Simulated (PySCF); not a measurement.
# C4H11ClSi2: runs on many settings

Which settings matter for C4H11ClSi2 (`C=CC[SiH2][SiH2]CCl`)?

Programs: PySCF 2.14.0, with density-fitted response routines of our own. Each step states its level of theory. These are calculated values for one molecule, in the gas phase or a continuum, unless marked as measured. Atoms count from 0, in the outputs and in this text.

### 1 The starting structure

18 atoms, charge 0, multiplicity 1; geometry from: GFN2-xTB.

Bonds of the start (Å): C0–C1 1.32, C1–C2 1.49, C2–Si3 1.92, Si3–Si4 2.32, Si4–C5 1.92, C5–Cl6 1.79, C0–H7 1.08, C0–H8 1.08, C1–H9 1.08, C2–H10 1.09, C2–H11 1.09, Si3–H12 1.47, Si3–H13 1.47, Si4–H14 1.47, Si4–H15 1.47, C5–H16 1.09, C5–H17 1.09.

### 2 TDDFT and polarisability: KT2/6-31G*

What the job is given:

```
{"job": {"kind": "uv", "xc": "KT2", "basis": "6-31G*", "nstates": 12, "ntriplets": 5, "tda": false}, "charge": 0, "multiplicity": 1}
C      1.529051    -1.196345     1.240597
C      1.727125     0.002239     0.719626
C      1.727526     0.300733    -0.735722
Si     0.099281     1.168660    -1.268833
Si    -1.709739    -0.246375    -0.952626
C     -2.021532    -0.525225     0.918516
Cl    -2.112404     1.059754     1.736472
H      1.378762    -2.065389     0.619076
H      1.522637    -1.364259     2.304250
H      1.875025     0.855395     1.369391
H      1.850780    -0.621035    -1.306312
H      2.569260     0.951703    -0.974764
H      0.012408     2.437008    -0.534679
H      0.260854     1.519443    -2.689290
H     -1.568881    -1.607346    -1.497663
H     -2.971989     0.278470    -1.487771
H     -1.216853    -1.074533     1.401605
H     -2.960070    -1.033203     1.126471
```

Method: TDDFT KT2/6-31G*, vertical, gas phase, core orbitals frozen in the response.

On the command line:

```sh
> OMP_NUM_THREADS=1 python probes_run.py task.json out
```

The driver reads the jobs from task.json and runs them one after another.

The program printed:

```text
coarse grid: 16040 points
cycle   1  E = -1209.5052099672  dE =  3.313e-01  |g| = 4.969e-01  |ddm| = 3.755e+00
cycle   2  E = -1209.4408674431  dE =  6.434e-02  |g| = 6.823e-01  |ddm| = 1.466e+00
cycle   3  E = -1209.5786231850  dE = -1.378e-01  |g| = 8.016e-02  |ddm| = 9.247e-01
cycle   4  E = -1209.5804381680  dE = -1.815e-03  |g| = 3.841e-02  |ddm| = 1.503e-01
cycle   5  E = -1209.5808047504  dE = -3.666e-04  |g| = 1.497e-02  |ddm| = 5.176e-02
cycle   6  E = -1209.5808682436  dE = -6.349e-05  |g| = 4.953e-03  |ddm| = 2.077e-02
cycle   7  E = -1209.5808756010  dE = -7.357e-06  |g| = 1.118e-03  |ddm| = 6.761e-03
final grid: 139528 points
cycle   8  E = -1209.4084714412  dE = -4.544e-05  |g| = 1.565e-02  |ddm| = 4.273e-02
cycle   9  E = -1209.4083341652  dE =  1.373e-04  |g| = 2.673e-02  |ddm| = 4.728e-02
cycle  10  E = -1209.4085388210  dE = -2.047e-04  |g| = 2.566e-03  |ddm| = 3.109e-02
cycle  11  E = -1209.4085408673  dE = -2.046e-06  |g| = 3.674e-04  |ddm| = 3.574e-03
cycle  12  E = -1209.4085409047  dE = -3.745e-08  |g| = 1.412e-04  |ddm| = 5.907e-04
cycle  13  E = -1209.4085409096  dE = -4.877e-09  |g| = 5.910e-05  |ddm| = 1.883e-04
cycle  14  E = -1209.4085409106  dE = -1.020e-09  |g| = 1.440e-05  |ddm| = 7.915e-05
cycle  15  E = -1209.4085409107  dE = -5.957e-11  |g| = 2.995e-06  |ddm| = 1.991e-05
converged SCF energy = -1209.4085409107

Static polarisability (au): isotropic 99.545, principal 92.319 97.674 108.643

Singlet excitations
state   eV       nm        f      main configurations
  1   5.1261    241.9   0.00021   H->L 0.89, H->L+1 0.11
  2   5.4229    228.6   0.02910   H->L+1 0.57, H->L+2 0.31
  3   5.7926    214.0   0.00228   H-1->L+1 0.76, H-1->L 0.18
  4   5.8604    211.6   0.01651   H->L+3 0.60, H->L+2 0.25, H-1->L 0.09
  5   5.9068    209.9   0.01027   H-1->L 0.69, H-1->L+1 0.22
  6   6.1645    201.1   0.00154   H-2->L 0.60, H-2->L+1 0.36
  7   6.1991    200.0   0.00193   H-2->L+1 0.52, H-2->L 0.32, H-1->L+2 0.14
  8   6.2369    198.8   0.01054   H-1->L+2 0.81, H-2->L+1 0.09
  9   6.3897    194.0   0.02564   H->L+4 0.94
 10   6.5474    189.4   0.03570   H-2->L+2 0.38, H->L+3 0.12, H->L+2 0.10
 11   6.6464    186.5   0.03764   H-2->L+2 0.58, H-3->L+1 0.11
 12   6.7553    183.5   0.01069   H-3->L 0.52, H-1->L+3 0.25

Triplet excitations (Tamm-Dancoff, eV): 4.3107 5.0500 5.3273 5.4821 5.7232
```

Run time: 54 s. Hardware: 1 thread of Arm Neoverse N1, shared host; peak memory 0.47 GiB.

The orbitals next to the gap, with their largest atomic shares:

| orbital | eV | atoms |
| --- | --- | --- |
| HOMO−3 | -7.33 | Si4 35 %, Si3 33 %, H13 6 % |
| HOMO−2 | -6.93 | Cl6 84 %, C5 5 %, H17 4 % |
| HOMO−1 | -6.53 | Cl6 65 %, C5 15 %, Si4 12 % |
| HOMO | -5.91 | C0 45 %, C1 28 %, C2 10 % |
| LUMO | -0.83 | Si4 38 %, C5 19 %, Si3 14 % |
| LUMO+1 | -0.76 | Si3 26 %, C0 19 %, Si4 18 % |
| LUMO+2 | -0.35 | Si3 30 %, C0 14 %, Si4 13 % |

With each of the 12 states as a Gaussian band of 0.4 eV half-width at 1/e, the curve within the window shown has maxima at 190 nm (ε 4,500) L/(mol cm). Beyond the last state computed it falls off for lack of states. The curve at chosen wavelengths:

nm, ε (L/mol/cm) and a bar:
```
      176       1144 ########
      180       2317 ################
      184       3563 ########################
      188       4350 ##############################
      192       4415 ##############################
      196       3921 ###########################
      200       3241 ######################
      203       2790 ###################
      207       2358 ################
      211       2102 ##############
      215       1955 #############
      219       1855 #############
      223       1755 ############
      227       1619 ###########
      231       1428 ##########
      235       1188 ########
      239        926 ######
      243        674 #####
      247        460 ###
      250        332 ##
      254        204 #
      258        119 #
      262         66 
      266         35 
      270         18 
      274          9
```

Further results of this job:

| property | computed |
| --- | --- |
| dipole moment (D) | 1.83 |
| polarisability (Å³) | 14.75 |
| HOMO–LUMO gap (eV) | 5.08 |
| −ε(HOMO) (eV) | 5.91 |

### 3 Excited states and response: PBE0/6-31G

Same as in step 2 but for these lines:

```diff
@@ -1,2 +1,2 @@
-{"job": {"kind": "uv", "xc": "KT2", "basis": "6-31G*", "nstates": 12, "ntriplets": 5, "tda": false}, "charge": 0, "multiplicity": 1}
+{"job": {"kind": "uv", "xc": "PBE0", "basis": "6-31G", "nstates": 25, "ntriplets": 2, "tda": true}, "charge": 0, "multiplicity": 1}
 C      1.529051    -1.196345     1.240597
```

Level: TDA PBE0/6-31G, vertical, gas phase, core orbitals frozen in the response.

The program printed:

```text
coarse grid: 16040 points
cycle   1  E = -1197.4837410471  dE =  4.973e-01  |g| = 3.612e-01  |ddm| = 3.733e+00
cycle   2  E = -1197.4847545200  dE = -1.013e-03  |g| = 3.637e-01  |ddm| = 9.540e-01
cycle   3  E = -1197.5242894143  dE = -3.953e-02  |g| = 2.691e-02  |ddm| = 4.805e-01
cycle   4  E = -1197.5244459731  dE = -1.566e-04  |g| = 1.455e-02  |ddm| = 4.913e-02
cycle   5  E = -1197.5245053012  dE = -5.933e-05  |g| = 1.879e-03  |ddm| = 1.792e-02
cycle   6  E = -1197.5245062017  dE = -9.005e-07  |g| = 9.993e-04  |ddm| = 4.351e-03
final grid: 139528 points
cycle   7  E = -1197.4457194663  dE = -1.193e-05  |g| = 7.312e-03  |ddm| = 1.971e-02
cycle   8  E = -1197.4457129632  dE =  6.503e-06  |g| = 8.760e-03  |ddm| = 1.690e-02
cycle   9  E = -1197.4457345261  dE = -2.156e-05  |g| = 7.155e-04  |ddm| = 9.567e-03
cycle  10  E = -1197.4457346772  dE = -1.510e-07  |g| = 8.679e-05  |ddm| = 9.622e-04
cycle  11  E = -1197.4457346792  dE = -1.990e-09  |g| = 4.107e-05  |ddm| = 1.780e-04
cycle  12  E = -1197.4457346796  dE = -4.336e-10  |g| = 1.605e-05  |ddm| = 5.830e-05
converged SCF energy = -1197.4457346796

Static polarisability (au): isotropic 94.114, principal 86.392 92.513 103.437

Singlet excitations
state   eV       nm        f      main configurations
  1   6.4706    191.6   0.00975   H->L 0.48, H->L+1 0.48
  2   6.6912    185.3   0.07109   H->L+1 0.38, H->L+2 0.37, H->L 0.21
  3   6.9807    177.6   0.01638   H-1->L 0.48, H-1->L+1 0.36
  4   7.1481    173.5   0.07980   H->L+2 0.39, H->L+3 0.33, H->L 0.12
  5   7.2405    171.2   0.00509   H-1->L+1 0.52, H-1->L 0.43
  6   7.3548    168.6   0.00064   H-2->L 0.44, H-2->L+1 0.40
  7   7.5496    164.2   0.05060   H->L+3 0.34, H-1->L+3 0.15, H->L+4 0.10
  8   7.6385    162.3   0.01428   H->L+4 0.85
  9   7.6614    161.8   0.07455   H-1->L+2 0.62, H-3->L 0.10
 10   7.7300    160.4   0.02487   H-2->L+1 0.42, H-2->L 0.36
 11   7.8186    158.6   0.04611   H-1->L+3 0.43, H-1->L+2 0.21
 12   7.8636    157.7   0.03928   H-3->L 0.55, H-3->L+1 0.13
 13   7.9507    155.9   0.03337   H-3->L+1 0.73, H-3->L 0.14
 14   8.0290    154.4   0.00553   H-2->L+2 0.49, H-2->L+3 0.31
 15   8.1950    151.3   0.01586   H-1->L+4 0.78, H-1->L+3 0.16
 16   8.2563    150.2   0.03771   H-2->L+2 0.43, H-2->L+3 0.38
 17   8.3312    148.8   0.00224   H-4->L 0.41, H-3->L+2 0.12, H-7->L 0.11
 18   8.4155    147.3   0.06425   H-3->L+2 0.62, H-4->L+1 0.12
 19   8.6619    143.1   0.02959   H-3->L+3 0.60, H-4->L 0.15
 20   8.6819    142.8   0.01288   H-5->L+1 0.40, H-5->L 0.30, H-3->L+3 0.08
 21   8.7078    142.4   0.01097   H-2->L+4 0.72, H-2->L+3 0.19
 22   8.8262    140.5   0.02026   H-5->L+1 0.24, H-4->L+1 0.18, H-4->L+2 0.13
 23   8.8874    139.5   0.00802   H->L+5 0.57, H-4->L+1 0.14, H->L+7 0.13
 24   8.9208    139.0   0.03570   H-4->L+1 0.19, H-3->L+4 0.19, H-4->L 0.15
 25   8.9947    137.8   0.00781   H-4->L+2 0.36, H-5->L 0.14, H-3->L+4 0.12

Triplet excitations (Tamm-Dancoff, eV): 4.3558 6.2608
```

Run time: 23 s. Hardware: 1 thread of Arm Neoverse N1, shared host; peak memory 0.59 GiB.

In short: HOMO -7.10 eV, LUMO 0.30 eV; lowest singlet 6.47 eV.

### 4 Ultraviolet spectrum: PBE0/pcSseg-1 in dichloromethane

Same as in step 3 but for these lines:

```diff
@@ -1,2 +1,2 @@
-{"job": {"kind": "uv", "xc": "PBE0", "basis": "6-31G", "nstates": 25, "ntriplets": 2, "tda": true}, "charge": 0, "multiplicity": 1}
+{"job": {"kind": "uv", "xc": "PBE0", "basis": "pcSseg-1", "solvent": "dichloromethane", "nstates": 25, "ntriplets": 5, "tda": false, "scf": {"damp": 0.3}}, "charge": 0, "multiplicity": 1}
 C      1.529051    -1.196345     1.240597
```

Level: TDDFT PBE0/pcSseg-1, vertical, IEF-PCM dichloromethane (non-equilibrium linear response), core orbitals frozen in the response.

The program printed:

```text
damping 0.30 in the first 6 cycles
final grid: 139528 points
cycle   1  E = -1197.5183377085  dE =  3.793e-01  |g| = 3.703e-01  |ddm| = 3.715e+00
cycle   2  E = -1197.5486106371  dE = -3.027e-02  |g| = 1.667e-01  |ddm| = 4.801e-01
cycle   3  E = -1197.5543473638  dE = -5.737e-03  |g| = 7.946e-02  |ddm| = 2.271e-01
cycle   4  E = -1197.5556484717  dE = -1.301e-03  |g| = 3.951e-02  |ddm| = 1.012e-01
cycle   5  E = -1197.5559583061  dE = -3.098e-04  |g| = 2.014e-02  |ddm| = 5.144e-02
cycle   6  E = -1197.5559193374  dE =  3.897e-05  |g| = 2.357e-02  |ddm| = 3.637e-02
cycle   7  E = -1197.5558559035  dE =  6.343e-05  |g| = 2.831e-02  |ddm| = 4.315e-02
cycle   8  E = -1197.5560643350  dE = -2.084e-04  |g| = 1.991e-03  |ddm| = 2.366e-02
cycle   9  E = -1197.5560653533  dE = -1.018e-06  |g| = 1.617e-04  |ddm| = 1.507e-03
cycle  10  E = -1197.5560653597  dE = -6.409e-09  |g| = 2.604e-05  |ddm| = 1.370e-04
cycle  11  E = -1197.5560653599  dE = -1.778e-10  |g| = 6.468e-06  |ddm| = 4.072e-05
converged SCF energy = -1197.5560653599

Static polarisability (au): isotropic 135.647, principal 121.864 133.461 151.617

Singlet excitations
state   eV       nm        f      main configurations
  1   6.1109    202.9   0.00343   H->L+1 0.73, H->L 0.23
  2   6.1922    200.2   0.11859   H->L 0.69, H->L+1 0.17, H->L+2 0.12
  3   6.6350    186.9   0.14306   H->L+2 0.80
  4   6.7936    182.5   0.04783   H-1->L+1 0.47, H-1->L 0.36
  5   6.9635    178.0   0.00418   H-1->L 0.55, H-1->L+1 0.37
  6   7.1503    173.4   0.03152   H->L+3 0.79
  7   7.2014    172.2   0.03857   H-2->L+1 0.33, H-2->L 0.29, H-1->L+2 0.13
  8   7.2795    170.3   0.02950   H-1->L+2 0.39, H-3->L+1 0.15, H-2->L 0.11
  9   7.3508    168.7   0.03093   H-3->L 0.31, H-2->L 0.28, H-3->L+1 0.13
 10   7.3834    167.9   0.03778   H-2->L+1 0.38, H-3->L+1 0.20, H->L+4 0.11
 11   7.4659    166.1   0.03323   H->L+4 0.80, H-2->L 0.09
 12   7.5247    164.8   0.00133   H-1->L+3 0.56, H-1->L+2 0.15, H-2->L+2 0.11
 13   7.6180    162.8   0.01426   H-3->L 0.53, H-3->L+1 0.28
 14   7.7252    160.5   0.06461   H-2->L+2 0.69, H-3->L+1 0.10
 15   7.8474    158.0   0.03219   H-3->L+2 0.55, H-2->L+3 0.13, H-3->L+3 0.12
 16   7.9393    156.2   0.00434   H-4->L 0.27, H-4->L+1 0.20, H->L+6 0.19
 17   7.9698    155.6   0.02852   H->L+5 0.72, H->L+6 0.13
 18   8.0596    153.8   0.00675   H->L+6 0.49, H->L+5 0.15, H->L+7 0.14
 19   8.1021    153.0   0.01799   H-2->L+3 0.36, H-3->L+2 0.32, H-3->L+3 0.11
 20   8.1879    151.4   0.04600   H-1->L+4 0.67, H-5->L+1 0.08
 21   8.2104    151.0   0.06171   H-5->L+1 0.34, H-5->L 0.30, H-1->L+4 0.13
 22   8.2543    150.2   0.03917   H-3->L+3 0.25, H-5->L 0.14, H-4->L+1 0.14
 23   8.3268    148.9   0.03457   H-3->L+3 0.24, H-5->L 0.20, H-2->L+3 0.16
 24   8.3980    147.6   0.09324   H-4->L+1 0.35, H-4->L 0.23, H->L+7 0.12
 25   8.4584    146.6   0.01329   H-4->L+2 0.30, H-5->L+1 0.14, H-4->L 0.13

Triplet excitations (Tamm-Dancoff, eV): 4.2806 5.9040 6.0646 6.1331 6.4408
```

It took 1.7 min on 1 thread of Arm Neoverse N1, shared host; peak memory 1.2 GiB.

This run: HOMO -7.13 eV, LUMO -0.02 eV; lowest singlet 6.11 eV.

[end of part 1 of 2]
